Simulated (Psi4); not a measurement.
**C2H3In (SMILES [H][In]([H])[C]#C) at r2SCAN/def2-SVP (core potential, sweep point 2)**

What is the vertical singlet–triplet gap of C2H3In at r2SCAN/def2-SVP (core potential, sweep point 2)? The job is set up through a Python script.

The calculation is run with Psi4 1.11.

7 further runs of the same task are left out: 4 that didn't finish, 3 set aside as unsound or not needed.

### Step 1. The structure to begin with

C2H3In has 6 atoms, charge 0, and is taken as a singlet. SMILES: `[H][In]([H])[C]#C`. The shape comes from GFN2-xTB, which is rough for such elements, and wasn't checked as a minimum.

Bond lengths: In1–C4 2.134 Å, C4–C5 1.206 Å, In1–H2 1.721 Å, In1–H3 1.722 Å, C5–H6 1.057 Å. Angles: In1–C4–C5 179.3°, H2–In1–C4 120.3°, H3–In1–C4 120.4°, C4–C5–H6 179.6°, H2–In1–H3 119.3°.

### Step 2. A single-point energy at r2SCAN/def2-SVP (core potential, sweep point 2)

File c2h3in.py:

```python
import psi4

psi4.set_memory('1600 MB')
psi4.set_num_threads(1)
psi4.core.set_output_file('psi4.out', False)

geom = psi4.geometry("""
0 1
In     1.28047842     2.21800935     0.00531013
H      4.53137427     2.22388640     0.05655950
H     -0.31535750     5.05169147    -0.08059682
C     -0.74869059    -1.26687239     0.01387059
C     -1.87532641    -3.24832582     0.00742662
H     -2.87249709    -4.97838899    -0.00255113
units bohr
symmetry c1
""")

psi4.set_options({
    'basis': 'def2-SVP',
    'reference': 'rks',
    'puream': True,
    'scf_type': 'pk',
    'dft_radial_points': 99,
    'dft_spherical_points': 590,
})

e, wfn = psi4.energy('r2scan', molecule=geom, return_wfn=True)
print(f'total energy {e:.8f} hartree = {e * 27.211386:.5f} eV')
```

Started as:

```
$ python c2h3in.py
```

psi4.out:

```text
[...]
    !!!  WARNING: ECP capability is in beta. Please check occupations closely.  !!!
[...]
  Running in c1 symmetry.
[...]
  Nuclear repulsion =   90.539859997119393
[...]
  Multiplicity = 1
[...]
  Nalpha       = 18
  Nbeta        = 18
[...]
    Number of basis functions: 69
[...]
   @RKS iter   1:  -267.73809410692212   -9.95794e-01   9.15566e-03 ADIIS/DIIS
[...]
   @RKS iter   9:  -267.99665241028288   -2.24227e-08   1.26914e-07 DIIS
[...]
    Orbital Energies [Eh]
    ---------------------
    Doubly Occupied:
       1A    -10.045236     2A    -10.037050     3A     -4.629556
       4A     -3.039943     5A     -3.027345     6A     -3.026552
       7A     -0.735179     8A     -0.726037     9A     -0.725716
      10A     -0.724864    11A     -0.723226    12A     -0.689026
      13A     -0.501711    14A     -0.418391    15A     -0.309420
      16A     -0.281790    17A     -0.261461    18A     -0.249046
[...]
  @RKS Final Energy:  -267.99665241028288
   => Energetics <=
    Nuclear Repulsion Energy =             90.5398599971193931
    One-Electron Energy =                -618.5035651067721574
    Two-Electron Energy =                 288.5473032773541036
    DFT Exchange-Correlation Energy =     -28.5802505779842164
    Empirical Dispersion Energy =           0.0000000000000000
    VV10 Nonlocal Energy =                  0.0000000000000000
    Total Energy =                       -267.9966524102828771
[...]
 Multipole Moments:
 ------------------------------------------------------------------------------------
     Multipole            Electronic (a.u.)      Nuclear  (a.u.)        Total (a.u.)
 ------------------------------------------------------------------------------------
 L = 1.  Multiply by 2.5417464519 to convert [e a0] to [Debye]
 Dipole X            :         17.2174734          -17.1871233            0.0303502
 Dipole Y            :         29.7504436          -29.7045670            0.0458766
 Dipole Z            :          0.0030970           -0.0000864            0.0030106
 Magnitude           :                                                    0.0550895
[...]
```

The script printed:

```text
total energy -267.99665241 hartree = -7292.56036 eV
```

Run time: 44 s. Hardware: 1 thread of Intel Xeon at 2.50GHz (Skylake/Cascade Lake), shared host; peak memory 0.93 GiB.

### Step 3. The triplet at the same level

File job.py:

```python
import psi4

psi4.set_memory('1600 MB')
psi4.set_num_threads(1)
psi4.set_output_file('output.dat', False)

geom = psi4.geometry("""
0 3
In     1.28047842     2.21800935     0.00531013
H      4.53137427     2.22388640     0.05655950
H     -0.31535750     5.05169147    -0.08059682
C     -0.74869059    -1.26687239     0.01387059
C     -1.87532641    -3.24832582     0.00742662
H     -2.87249709    -4.97838899    -0.00255113
units bohr
symmetry c1
""")

psi4.set_options({
    'reference': 'uks',
    'puream': True,
    'scf_type': 'pk',
    'dft_radial_points': 99,
    'dft_spherical_points': 590,
    'maxiter': 150,
})

e, wfn = psi4.energy('r2scan/def2-SVP', return_wfn=True)
print(f'r2scan/def2-SVP energy: {e:.10f} Eh')
for k, v in sorted(psi4.core.scalar_variables().items()):
    print(f'{k:45s} {v:18.10f}')
```

Started as:

```
$ python job.py
```

output.dat:

```text
[...]
    !!!  WARNING: ECP capability is in beta. Please check occupations closely.  !!!
[...]
  Running in c1 symmetry.
[...]
  Nuclear repulsion =   90.539859997119393
[...]
  Multiplicity = 3
[...]
  Nalpha       = 19
  Nbeta        = 17
[...]
    Number of basis functions: 69
[...]
   @UKS iter   1:  -267.32134063636846   -5.79041e-01   1.19308e-02 ADIIS/DIIS
[...]
   @UKS iter  14:  -267.85078901186523   -1.32688e-08   5.67873e-07 DIIS
[...]
   @S^2 Observed:                2.014716228E+00
[...]
    Orbital Energies [Eh]
    ---------------------
    Alpha Occupied:
       1A    -10.089357     2A    -10.085178     3A     -4.622493
       4A     -3.026287     5A     -3.022920     6A     -3.021758
       7A     -0.752391     8A     -0.726316     9A     -0.723832
      10A     -0.716047    11A     -0.714652    12A     -0.712102
      13A     -0.537257    14A     -0.443268    15A     -0.338930
      16A     -0.330448    17A     -0.306630    18A     -0.300067
      19A     -0.120880
    Alpha Virtual:
      20A     -0.042950    21A     -0.035446    22A      0.006376
      23A      0.035362    24A      0.086177    25A      0.097968
[...]
  @UKS Final Energy:  -267.85078901186523
   => Energetics <=
    Nuclear Repulsion Energy =             90.5398599971193931
    One-Electron Energy =                -617.9889643324211193
    Two-Electron Energy =                 288.0949765936756535
    DFT Exchange-Correlation Energy =     -28.4966612702391231
    Empirical Dispersion Energy =           0.0000000000000000
    VV10 Nonlocal Energy =                  0.0000000000000000
    Total Energy =                       -267.8507890118652313
[...]
 Multipole Moments:
 ------------------------------------------------------------------------------------
     Multipole            Electronic (a.u.)      Nuclear  (a.u.)        Total (a.u.)
 ------------------------------------------------------------------------------------
 L = 1.  Multiply by 2.5417464519 to convert [e a0] to [Debye]
 Dipole X            :         16.9239954          -17.1871233           -0.2631279
 Dipole Y            :         29.2415758          -29.7045670           -0.4629912
 Dipole Z            :         -0.0119540           -0.0000864           -0.0120404
 Magnitude           :                                                    0.5326745
[...]
```

Standard output:

```text
r2scan/def2-SVP energy: -267.8507890119 Eh
CURRENT ENERGY                                   -267.8507890119
CURRENT REFERENCE ENERGY                         -267.8507890119
DD SOLVATION ENERGY                                 0.0000000000
DFT FUNCTIONAL TOTAL ENERGY                      -267.8507890119
DFT TOTAL ENERGY                                 -267.8507890119
DFT VV10 ENERGY                                     0.0000000000
DFT XC ENERGY                                     -28.4966612702
GRID ELECTRONS ALPHA                               19.0000001444
GRID ELECTRONS BETA                                17.0000000780
GRID ELECTRONS TOTAL                               36.0000002225
NUCLEAR REPULSION ENERGY                           90.5398599971
ONE-ELECTRON ENERGY                              -617.9889643324
PCM POLARIZATION ENERGY                             0.0000000000
PE ENERGY                                           0.0000000000
SCF ITERATION ENERGY                             -267.8507890119
SCF ITERATIONS                                     14.0000000000
SCF TOTAL ENERGY                                 -267.8507890119
TWO-ELECTRON ENERGY                               288.0949765937
XC GRID RADIAL POINTS                              99.0000000000
XC GRID SPHERICAL POINTS                          590.0000000000
XC GRID TOTAL POINTS                           335332.0000000000
```

It took 93 s on 1 thread of Intel Xeon at 2.50GHz (Skylake/Cascade Lake), shared host; peak memory 0.93 GiB.

### Step 4. Outcome

At r2SCAN/def2-SVP (core potential, sweep point 2):

| quantity | value |
| --- | --- |
| singlet: total energy | -267.99665 Eh |
| singlet: dipole moment | 0.14 D |
| singlet: HOMO energy | -6.78 eV |
| singlet: LUMO energy | -2.44 eV |
| singlet: HOMO–LUMO gap | 4.34 eV |
| triplet: total energy | -267.85079 Eh |
| triplet: dipole moment | 1.35 D |
| triplet: HOMO energy (highest over α and β) | -3.29 eV |
| triplet: ⟨S²⟩ | 2.015 |
| vertical energy of the triplet above the singlet | 3.969 eV |

At this shape the triplet lies 3.97 eV (92 kcal/mol) above the singlet.
